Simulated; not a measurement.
# SrFe3: one candidate structure, part 3 of 4

Where does SrFe3 go from the start given, Cu3Au (L1_2) type (Pm-3m, No. 221)?

DFT PBE, scalar-relativistic, plane waves, PAW. The steps go on from the part before.

**4. The relaxation**

The input, input.yaml:

```yaml
crystal:
  lattice:
    - [4.0945457938, 0.0, 0.0]
    - [0.0, 4.0945457938, 0.0]
    - [0.0, 0.0, 4.0945457938]
  atoms:
    - { symbol: Sr, position: [0.0, 0.0, 0.0] }
    - { symbol: Fe, position: [0.0, 0.5, 0.5], spin: 2.88 }
    - { symbol: Fe, position: [0.5, 0.0, 0.5], spin: 2.88 }
    - { symbol: Fe, position: [0.5, 0.5, 0.0], spin: 2.88 }
basis:
  ecutwfc: 420
kpoints:
  mp_grid: { grid: [12, 12, 12] }
hamiltonian:
  xc: pbe
scf:
  occupations: { method: gaussian, width: 0.1 }
output:
  forces: true
  stress: true
  eigenvalues: true
  populations: true
magnetization:
  spin_polarized: true
relax:
  adjacent_minimum: "off"
  f_tol: 0.01
  max_steps: 80
  cell: { stress_tol: 0.05 }
```

Launch:

```sh
dft run input.yaml --threads 1 --pin off --max-ram 2560MiB --backend cpu --events-out ev --progress --plain --runs-dir out
```

The program printed:

```text
Warning: RAYON_NUM_THREADS=1 ignored (pool sized by the plan → 1); use --threads N
Engine: dft, aarch64-unknown-linux-gnu
Pseudopotentials: kind: paw
Pseudopotential: Sr, paw, valence charge 10, recommended cutoff 420 eV (normal), Sr.paw
Pseudopotential: Fe, paw, valence charge 16, recommended cutoff 420 eV (normal), Fe.paw
Functional definition: PBE
  parameter kappa = 0.804
  parameter beta = 0.06672455060314922
  exchange = pbe_x(kappa = kappa, mu = beta*pi^2/3)
  correlation = pbe_c(beta = beta)
Crystal: 4 atoms, lattice volume = 68.646 Å³
Basis set: ecut = 420 eV, 1357 PW (Γ), exchange–correlation on 60×60×60 points (8 copies of the dense FFT grid, shifted against one another)
Bands: 40, of which v1, the nominal top of the filled ones, is band 29 counted from 1 (28 counted from 0)
Symmetry: 48 space group operations
Space group: Pm-3m (ITA 221), of the structure as read, at distance tolerance 4.1e-5 Å
Magnetic group: BNS 221.92 (UNI 1594), of the structure as read, at distance tolerance 4.1e-5 Å
k-points: 84 of 1728
Non-local potential: Sr, projectors of the file, l = 0: 3, l = 1: 2, l = 2: 2
Non-local potential: Fe, projectors of the file, l = 0: 3, l = 1: 2, l = 2: 3, l = 3: 1
PAW form: soft (Blöchl's): semilocal exchange-correlation on the pseudo side does not see the compensation charge
PAW one-centre angular grid: Sr, 110 points (default); XC on 64 Gauss nodes
PAW one-centre angular grid: Fe, 590 points (default); XC on 64 Gauss nodes
Initial density: superposition of atomic densities (chi_scale 0.1, normalization cell, long waves kept (reshape's long-wave potential 0.00 eV rms))
Starting moments: Σ|m| = 8.64 μB on 3 of 4 sites
Initial wavefunctions: pseudopotential atomic-orbital guess
Functional: x = pbe(κ = 0.804, μ = 0.2195149727645171), c = pbe(β = 0.06672455060314922)
SCF iter   1: F=—  HF=-16983.348092 eV  |F-HF|=—  |Δ(HF+E_count)|=         —  Δρ=6.72e-2 (↑5.70e-2 ↓6.72e-2)  dr2=9.45e0  dr2_m=1.23e-1  M=7.853 μB ∫|m|=8.441 μB  β_m=0.30  ethr=3.10e-3  ⟨swp⟩=7.0  Hψ=30158  notcnv=0
Mixer restart at iter 1: flushing history
preconditioner: auto → Kerker (q_TF=auto, 2.653 Å⁻¹)  [metal: Δε(μ)=0.001 eV  Ē_g=7.890 eV  σ=0.100 eV  W_gap=0.01  n_scr=18 (ndim 8)  ℏωp=25.4 eV  f_vac=0.000  D(μ)=6.19/eV (n_scr^D=80)]
spin=Collinear: Kerker preconditioning applied to the charge; magnetization (m = ρ↑ − ρ↓) channel mixes plain (no charge-response kernel on spin).
SCF iter   2: F=—  HF=-16980.861780 eV  |F-HF|=—  |Δ(HF+E_count)|=    2.49e0  Δρ=2.75e-2 (↑1.14e-2 ↓2.75e-2)  dr2=1.07e0  dr2_m=1.36e-1  M=7.817 μB ∫|m|=8.502 μB  β_m=0.34  ethr=3.10e-3  ⟨swp⟩=3.1  Hψ=13370  notcnv=0  defer=433
SCF iter   3: F=—  HF=-16981.037269 eV  |F-HF|=—  |Δ(HF+E_count)|=   1.75e-1  Δρ=1.35e-2 (↑1.24e-2 ↓1.35e-2)  dr2=2.01e-1  dr2_m=6.55e-2  M=7.785 μB ∫|m|=8.498 μB  β_m=0.61  ethr=1.84e-3  ⟨swp⟩=2.1  Hψ=8691  notcnv=0  defer=427
SCF iter   4: F=—  HF=-16981.826071 eV  |F-HF|=—  |Δ(HF+E_count)|=         —  Δρ=1.06e-2 (↑8.08e-3 ↓1.06e-2)  dr2=1.63e-1  dr2_m=5.21e-3  M=7.681 μB ∫|m|=8.395 μB  β_m=0.61  ethr=3.46e-4  ⟨swp⟩=2.4  Hψ=11708  notcnv=0  defer=428
Mixer restart at iter 4: flushing history
SCF iter   5: F=—  HF=-16981.968357 eV  |F-HF|=—  |Δ(HF+E_count)|=   1.42e-1  Δρ=4.26e-3 (↑3.59e-3 ↓4.26e-3)  dr2=1.00e-2  dr2_m=4.82e-3  M=7.648 μB ∫|m|=8.358 μB  β_m=0.64  ethr=2.81e-4  ⟨swp⟩=2.3  Hψ=11430  notcnv=0  defer=423
SCF iter   6: F=—  HF=-16981.976065 eV  |F-HF|=—  |Δ(HF+E_count)|=   7.71e-3  Δρ=5.11e-3 (↑2.34e-3 ↓5.11e-3)  dr2=3.61e-2  dr2_m=1.64e-3  M=7.620 μB ∫|m|=8.334 μB  β_m=0.64  ethr=1.73e-5  ⟨swp⟩=2.0  Hψ=13090  notcnv=0  defer=436
SCF iter   7: F=—  HF=-16981.976515 eV  |F-HF|=—  |Δ(HF+E_count)|=   4.50e-4  Δρ=2.58e-3 (↑2.58e-3 ↓1.73e-3)  dr2=6.55e-3  dr2_m=1.85e-4  M=7.595 μB ∫|m|=8.306 μB  β_m=0.82  ethr=1.73e-5  ⟨swp⟩=2.1  Hψ=12986  notcnv=0  defer=441
SCF iter   8: F=—  HF=-16981.981703 eV  |F-HF|=—  |Δ(HF+E_count)|=   5.19e-3  Δρ=6.08e-4 (↑6.08e-4 ↓5.02e-4)  dr2=4.74e-4  dr2_m=2.89e-5  M=7.609 μB ∫|m|=8.319 μB  β_m=0.91  ethr=1.13e-5  ⟨swp⟩=2.0  Hψ=10164  notcnv=0  defer=422
SCF iter   9: F=—  HF=-16981.982030 eV  |F-HF|=—  |Δ(HF+E_count)|=   3.27e-4  Δρ=1.28e-4 (↑9.42e-5 ↓1.28e-4)  dr2=3.38e-5  dr2_m=1.73e-6  M=7.615 μB ∫|m|=8.324 μB  β_m=0.96  ethr=8.18e-7  ⟨swp⟩=2.9  Hψ=11917  notcnv=0  defer=423
SCF iter  10: F=—  HF=-16981.982053 eV  |F-HF|=—  |Δ(HF+E_count)|=   2.31e-5  Δρ=2.39e-5 (↑2.13e-5 ↓2.39e-5)  dr2=1.18e-6  dr2_m=2.99e-8  M=7.617 μB ∫|m|=8.325 μB  β_m=0.98  ethr=5.82e-8  ⟨swp⟩=2.1  Hψ=9489  notcnv=0  defer=424
SCF iter  11: F=—  HF=-16981.982053 eV  |F-HF|=—  |Δ(HF+E_count)|=   3.14e-7  Δρ=7.89e-6 (↑2.79e-6 ↓7.89e-6)  dr2=6.56e-8  dr2_m=8.09e-9  M=7.617 μB ∫|m|=8.325 μB  β_m=0.99  ethr=2.03e-9  ⟨swp⟩=2.6  Hψ=10818  notcnv=0  defer=424
SCF iter  12: F=-16981.982053 eV  HF=-16981.982053 eV  |F-HF|=3.14e-8  |Δ(HF+E_count)|=   3.74e-9  Δρ=4.20e-6 (↑3.64e-6 ↓4.20e-6)  dr2=3.83e-8  dr2_m=9.36e-11  M=7.617 μB ∫|m|=8.325 μB  ethr=1.13e-10  ⟨swp⟩=8.9  Hψ=26803  notcnv=0
SCF 1 converged in 12 iterations: F = -16981.982053 eV  dr2 = 3.83e-8
relax step   1: F+E_penalty+E_count = -16981.98205326 eV  Δ(F+E_penalty+E_count) = +0.000e0 eV  max|allowed force component| = 7.461e-29 eV/Å  Δτ_max = 0.0000 Å  P = +0.127 GPa  Ω = 68.646 Å³  (12 SCF iters, dr2 threshold 1.00e-7 eV, accepted)
Crystal: 4 atoms, lattice volume = 68.816 Å³
Initial density: handed on by an earlier stage of this run
Starting moments: Σ|m| = 8.64 μB on 3 of 4 sites; this step starts from the density that it was given
Initial wavefunctions: those handed on with the density
iter 1 solved again at ethr=1.66e-7 eV; its pass at ethr=3.10e-3 eV (dr2=9.61e-5 eV) is discarded
SCF iter   1: F=—  HF=-16981.982084 eV  |F-HF|=—  |Δ(HF+E_count)|=         —  Δρ=3.74e-4 (↑3.74e-4 ↓1.15e-4)  dr2=1.11e-4  dr2_m=1.56e-5  M=7.620 μB ∫|m|=8.333 μB  β_m=0.65  ethr=1.66e-7  ⟨swp⟩=2.0  Hψ=28546  notcnv=0
preconditioner: auto → none  [metal: Δε(μ)=0.003 eV  Ē_g=7.891 eV  σ=0.100 eV  W_gap=0.02  n_scr=6 (ndim 8)  ℏωp=25.3 eV  f_vac=0.000  D(μ)=5.16/eV (n_scr^D=56)]
SCF iter   2: F=—  HF=-16981.982067 eV  |F-HF|=—  |Δ(HF+E_count)|=   1.68e-5  Δρ=3.41e-4 (↑3.41e-4 ↓2.57e-4)  dr2=1.63e-4  dr2_m=1.66e-6  M=7.618 μB ∫|m|=8.331 μB  β_m=0.28  ethr=1.66e-7  ⟨swp⟩=2.2  Hψ=11721  notcnv=0
SCF iter   3: F=—  HF=-16981.982040 eV  |F-HF|=—  |Δ(HF+E_count)|=   2.71e-5  Δρ=8.85e-5 (↑3.97e-5 ↓8.85e-5)  dr2=2.78e-6  dr2_m=1.77e-6  M=7.619 μB ∫|m|=8.332 μB  β_m=0.65  ethr=1.66e-7  ⟨swp⟩=2.5  Hψ=10827  notcnv=0
SCF iter   4: F=—  HF=-16981.982051 eV  |F-HF|=—  |Δ(HF+E_count)|=   1.12e-5  Δρ=2.54e-5 (↑1.67e-5 ↓2.54e-5)  dr2=1.78e-7  dr2_m=2.49e-7  M=7.620 μB ∫|m|=8.333 μB  β_m=0.83  ethr=4.79e-9  ⟨swp⟩=2.3  Hψ=11728  notcnv=0
SCF iter   5: F=—  HF=-16981.982053 eV  |F-HF|=—  |Δ(HF+E_count)|=   1.80e-6  Δρ=1.11e-5 (↑2.89e-6 ↓1.11e-5)  dr2=9.30e-8  dr2_m=2.40e-8  M=7.621 μB ∫|m|=8.333 μB  β_m=0.84  ethr=3.07e-10  ⟨swp⟩=3.0  Hψ=12053  notcnv=0
SCF iter   6: F=—  HF=-16981.982054 eV  |F-HF|=—  |Δ(HF+E_count)|=   3.08e-7  Δρ=5.08e-6 (↑1.55e-6 ↓5.08e-6)  dr2=9.49e-9  dr2_m=5.64e-9  M=7.621 μB ∫|m|=8.334 μB  β_m=0.83  ethr=1.60e-10  ⟨swp⟩=3.1  Hψ=12896  notcnv=0
SCF iter   7: F=-16981.982054 eV  HF=-16981.982054 eV  |F-HF|=3.26e-9  |Δ(HF+E_count)|=   2.17e-8  Δρ=3.79e-6 (↑8.85e-7 ↓3.79e-6)  dr2=6.99e-9  dr2_m=2.88e-9  M=7.621 μB ∫|m|=8.334 μB  ethr=1.64e-11  ⟨swp⟩=2.1  Hψ=22359  notcnv=0
SCF 2 converged in 7 iterations: F = -16981.982054 eV  dr2 = 6.99e-9
relax step   2: F+E_penalty+E_count = -16981.98205360 eV  Δ(F+E_penalty+E_count) = -3.481e-7 eV  max|allowed force component| = 8.940e-30 eV/Å  Δτ_max = 0.0000 Å  P = -0.044 GPa  Ω = 68.816 Å³  energy of the carried Pulay correction = -4.343e-5 eV  (7 SCF iters, dr2 threshold 4.01e-8 eV, accepted)
Initial wavefunctions: pseudopotential atomic-orbital guess (no wavefunctions were taken with the density)
iter 1 solved again at ethr=9.96e-7 eV; its pass at ethr=3.10e-3 eV (dr2=5.78e-4 eV) is discarded
SCF iter   1: F=—  HF=-16981.982092 eV  |F-HF|=—  |Δ(HF+E_count)|=         —  Δρ=5.17e-6 (↑2.74e-6 ↓5.17e-6)  dr2=1.28e-8  dr2_m=3.65e-9  M=7.621 μB ∫|m|=8.334 μB  β_m=0.65  ethr=9.96e-7  ⟨swp⟩=3.2  Hψ=46418  notcnv=0
eigensolver tolerance schedule: the retry pair's looser diagonalisation over-reported the residual by 44983.72 of it (diagonalisation noise at an unbounded share of the residual, at the tolerance the schedule requests for it); recorded, not acted on — ethr = c·dr2/N_el stays at c = 1.0e-1
preconditioner: auto → none  [metal: Δε(μ)=0.004 eV  Ē_g=7.891 eV  σ=0.100 eV  W_gap=0.02  n_scr=6 (ndim 8)  ℏωp=25.3 eV  f_vac=0.000  D(μ)=5.16/eV (n_scr^D=56)]
SCF iter   2: F=—  HF=-16981.982091 eV  |F-HF|=—  |Δ(HF+E_count)|=   1.01e-6  Δρ=2.69e-6 (↑1.84e-6 ↓2.69e-6)  dr2=7.44e-9  dr2_m=5.14e-10  M=7.621 μB ∫|m|=8.334 μB  β_m=0.43  ethr=2.21e-11  ⟨swp⟩=4.0  Hψ=18593  notcnv=0
SCF iter   3: F=—  HF=-16981.982091 eV  |F-HF|=—  |Δ(HF+E_count)|=   1.93e-9  Δρ=1.63e-6 (↑1.49e-6 ↓1.63e-6)  dr2=9.58e-10  dr2_m=9.40e-10  M=7.621 μB ∫|m|=8.334 μB  β_m=0.52  ethr=1.28e-11  ⟨swp⟩=2.0  Hψ=10856  notcnv=0
SCF iter   4: F=—  HF=-16981.982091 eV  |F-HF|=—  |Δ(HF+E_count)|=   1.59e-9  Δρ=1.18e-6 (↑5.42e-7 ↓1.18e-6)  dr2=2.65e-10  dr2_m=3.93e-10  M=7.621 μB ∫|m|=8.334 μB  β_m=0.72  ethr=1.65e-12  ⟨swp⟩=1.8  Hψ=7498  notcnv=0
SCF iter   5: F=—  HF=-16981.982091 eV  |F-HF|=—  |Δ(HF+E_count)|=   2.38e-9  Δρ=7.47e-7 (↑2.78e-7 ↓7.47e-7)  dr2=1.34e-10  dr2_m=1.46e-10  M=7.621 μB ∫|m|=8.334 μB  β_m=0.86  ethr=1.00e-12  ⟨swp⟩=3.0  Hψ=12846  notcnv=0
SCF iter   6: F=—  HF=-16981.982091 eV  |F-HF|=—  |Δ(HF+E_count)|=  8.59e-10  Δρ=2.07e-7 (↑1.30e-7 ↓2.07e-7)  dr2=1.43e-10  dr2_m=3.89e-12  M=7.621 μB ∫|m|=8.334 μB  β_m=0.76  ethr=1.00e-12  ⟨swp⟩=2.4  Hψ=10444  notcnv=0
SCF iter   7: F=—  HF=-16981.982091 eV  |F-HF|=—  |Δ(HF+E_count)|=  5.09e-11  Δρ=4.21e-8 (↑4.21e-8 ↓2.89e-8)  dr2=6.12e-13  dr2_m=5.88e-13  M=7.621 μB ∫|m|=8.334 μB  β_m=0.88  ethr=1.00e-12  ⟨swp⟩=2.1  Hψ=8606  notcnv=0
SCF iter   8: F=-16981.982091 eV  HF=-16981.982091 eV  |F-HF|=3.64e-12  |Δ(HF+E_count)|=    0.00e0  Δρ=5.50e-8 (↑3.81e-8 ↓5.50e-8)  dr2=4.76e-12  dr2_m=1.71e-13  M=7.621 μB ∫|m|=8.334 μB  ethr=1.00e-12  ⟨swp⟩=2.8  Hψ=18664  notcnv=0
SCF 3 converged in 8 iterations: F = -16981.982091 eV  dr2 = 4.76e-12
relax step   3: F+E_penalty+E_count = -16981.98209122 eV  Δ(F+E_penalty+E_count) = -3.761e-5 eV  max|allowed force component| = 2.557e-29 eV/Å  Δτ_max = 0.0000 Å  P = -0.044 GPa  Ω = 68.816 Å³  stress off target by 4.38e-2 GPa  SCF on the basis re-selected at this cell (its energy is not comparable with the rows above)  (8 SCF iters)
basis re-selected at this cell: Δ(F+E_penalty+E_count) = -3.761e-5 eV, ΔP = +0.000 GPa vs the last step (what re-selecting the basis moved, of the pressure what is left beyond the Pulay correction that the steps carried, after the strain that the cell walked since its last selection, with what the two solves' SCF thresholds leave and, on support functions, any second-order correction that the steps lacked; it is no measure of the basis error at this ecutwfc). This SCF's stress stands 4.38e-2 GPa from its target on what of the cell is left free (relax.cell.stress_tol is 5.00e-2 GPa) and its largest allowed force component is 2.56e-29 eV/Å (relax.f_tol is 1.00e-2 eV/Å): within both
SCF converged after 8 iterations
Magnetization: 7.6212 μB (32.8106 up, 25.1894 down)
Absolute magnetization: 8.3339 μB (∫|ρ↑−ρ↓|, with the PAW one-centre terms)
Spin contamination: 0.2689 ħ² per cell (⟨S²⟩ above its minimum at these occupations)
Per-site moments (μB) at R_I (Å): [(-0.07784413985928039, 1.1952887152884155), (2.647415411377964, 1.1952887152884155), (2.6474154113779647, 1.1952887152884155), (2.647415411377964, 1.1952887152884155)]
Free energy (F): -16981.982091 eV
Harris-Foulkes:  -16981.982091 eV  (|F-HF|=3.64e-12)
Internal energy: -16981.956297 eV  (E = F + TS)
E sigma→0 (E₀):  -16981.969194 eV
Entropy (-TS):   -0.025795 eV (-6.449 meV/atom)
Fermi energy:    13.288644 eV
--- Per-component energies (eV) ---
  E_band       = -927.020884
  E_kinetic    = 1290.892370
  E_local      = -8354.648956  (includes V_loc(G=0)·N_el)
  E_nonlocal   = 876.436822
  E_hartree    = 3413.120220
  E_xc         = -521.552701
  E_vxc        = -610.062224  (∫ρ·V_xc dr)
  E_paw        = -6804.699092  (= ΣΔE_a)
  E_vpaw       = -955.881771  (= ΣTr[D̂ρ^β])
  E_aug_tail   = 0.002187  (compensation charges beyond the density's cutoff)
  E_ewald      = -6881.507146
  E_smearing   = -0.025795  (= −TS)
  E_closure    = 0.000000  (closes the sum)
  Σ components = -16981.982091   (vs F -16981.982091, Δ=0.00e0)
--- Forces (eV/Å), atoms counted from 1 ---
  atom   1  Sr     0.00000000     0.00000000    -0.00000000
  atom   2  Fe     0.00000000    -0.00000000    -0.00000000
  atom   3  Fe    -0.00000000    -0.00000000     0.00000000
  atom   4  Fe     0.00000000    -0.00000000     0.00000000
  max |Σ_I F_I| component: 2.21e-29 eV/Å
--- Stress (GPa, compression-positive) ---
       -0.043794      -0.000000       0.000000
       -0.000000      -0.043794      -0.000000
       -0.000000      -0.000000      -0.043794
  P = ⅓ Tr σ = -0.0438 GPa (-0.438 kbar)
--- Band table (eV; the first three rows and the last of 168) ---
  k-point 0 ↑: bands = ["-75.1364", "-75.1254", "-75.1254", "-41.2165", "-41.2165", "-41.2165", "-41.1865", "-41.1865", "-41.1865", "-41.1529", "-41.1529", "-41.1529", "-20.7375", "-2.9327", "-2.9327", "-2.9327", "6.8532", "9.3449", "9.3449", "9.4487", "9.8483", "9.8483", "9.8483", "10.9788", "10.9788", "10.9788", "11.3779", "11.3779", "11.9273", "12.2745", "12.2745", "12.2745", "15.9201", "15.9201", "15.9311", "15.9311", "15.9311", "19.9503", "19.9503", "19.9503"]
  k-point 1 ↑: bands = ["-75.1362", "-75.1255", "-75.1253", "-41.2159", "-41.2159", "-41.2156", "-41.1866", "-41.1866", "-41.1865", "-41.1539", "-41.1533", "-41.1533", "-20.7364", "-2.9555", "-2.9331", "-2.9331", "6.9382", "9.3836", "9.3863", "9.4750", "9.8667", "9.8770", "9.8770", "10.9599", "10.9910", "10.9910", "11.3593", "11.3777", "11.9061", "12.2079", "12.2079", "12.2745", "15.0362", "15.9135", "15.9334", "15.9334", "16.6765", "19.8091", "19.8091", "19.9404"]
  k-point 2 ↑: bands = ["-75.1357", "-75.1260", "-75.1253", "-41.2143", "-41.2143", "-41.2129", "-41.1871", "-41.1871", "-41.1866", "-41.1568", "-41.1545", "-41.1545", "-20.7335", "-3.0166", "-2.9339", "-2.9339", "7.1855", "9.4692", "9.5063", "9.5687", "9.9208", "9.9620", "9.9620", "10.9047", "11.0244", "11.0244", "11.3059", "11.3754", "11.8437", "12.0275", "12.0275", "12.2747", "14.0645", "15.8941", "15.9069", "15.9069", "17.3023", "19.6203", "19.6203", "19.9134"]
  k-point 83 ↓: bands = ["-72.1432", "-72.1432", "-72.1432", "-38.3339", "-38.3339", "-38.3339", "-38.2732", "-38.2732", "-38.2732", "-38.2453", "-38.1573", "-38.1573", "-20.7543", "-3.1962", "-3.1962", "-3.1962", "10.2633", "10.2633", "10.2633", "12.0291", "12.7464", "12.9106", "12.9106", "12.9106", "13.7844", "13.7844", "13.7844", "13.8286", "13.8286", "14.4764", "14.4764", "14.4764", "15.0015", "15.0015", "15.0015", "16.2286", "16.2286", "16.2286", "20.8244", "20.8244"]
--- Relaxed structure (2 steps of the walk, 2 accepted, 1 SCFs on fresh bases) ---
  F+E_penalty+E_count = -16981.98209122 eV   max|allowed force component| = 2.557e-29 eV/Å   (the final SCF, on the basis selected at the relaxed cell)
  cell:  # Å, volume = 68.8163 Å³
    - [4.097923665727007, 0.0, 6.419766481290786e-35]
    - [-6.419766481290786e-35, 4.097923665727007, -4.012354050806741e-36]
    - [0.0, -4.012354050806741e-36, 4.097923665727007]
  atoms:
    - { symbol: Sr, position: [1.071794641963707e-37, 1.1483514021039716e-37, -2.2967028042079438e-38] }
    - { symbol: Fe, position: [-2.602929844769011e-37, 0.5, 0.5] }
    - { symbol: Fe, position: [0.5, 2.679486604909267e-37, 0.5] }
    - { symbol: Fe, position: [0.5, 0.5, -5.35897320981845e-38] }
--- Löwdin populations: 4 sites ---
  site symbol       q [e]    m [muB]
     0     Sr      8.8907     0.0242
     1     Fe     15.9555     2.6670
     2     Fe     15.9555     2.6670
     3     Fe     15.9555     2.6670
  spilling = 0.021426 (of n_electrons = 58.000000)
```

Run time: 2 min. Hardware: 1 thread of Arm Neoverse V1, shared host; peak memory 0.59 GiB.

The steps of the relaxation:

```csv
step,E - E(step 1) (eV/cell),largest force component (eV/Å),pressure (GPa),volume (Å³)
1,0.0000,0.0000,0.13,68.65
2,0.0000,0.0000,-0.04,68.82
3,0.0000,0.0000,-0.04,68.82
```

Step 1 is the start. Step 3 repeats the geometry before it on a plane-wave basis chosen anew for that cell, so its energy need not be comparable with the rows above.

|  | before | after | change |
| --- | --- | --- | --- |
| a (Å) | 4.095 | 4.098 | +0.1 % |
| b (Å) | 4.095 | 4.098 | +0.1 % |
| c (Å) | 4.095 | 4.098 | +0.1 % |
| volume (Å³/atom) | 17.16 | 17.20 | +0.2 % |
| shortest distance (Å) | 2.895 | 2.898 | +0.1 % |
| space group (0.01 Å) | Pm-3m | Pm-3m | same |

The run keeps the 48 symmetry operations of the start, so it could not have lowered the symmetry.

Site by site:

| atom | moment in the atom's sphere (μB) | Löwdin electrons |
| --- | --- | --- |
| Sr1 | -0.08 | 8.89 |
| Fe2 | 2.65 | 15.96 |
| Fe3 | 2.65 | 15.96 |
| Fe4 | 2.65 | 15.96 |

The Löwdin counts miss 1.24 of the 58 electrons, which the atomic orbitals do not span, so they are no charges.

(Part 3 of 4 ends here.)
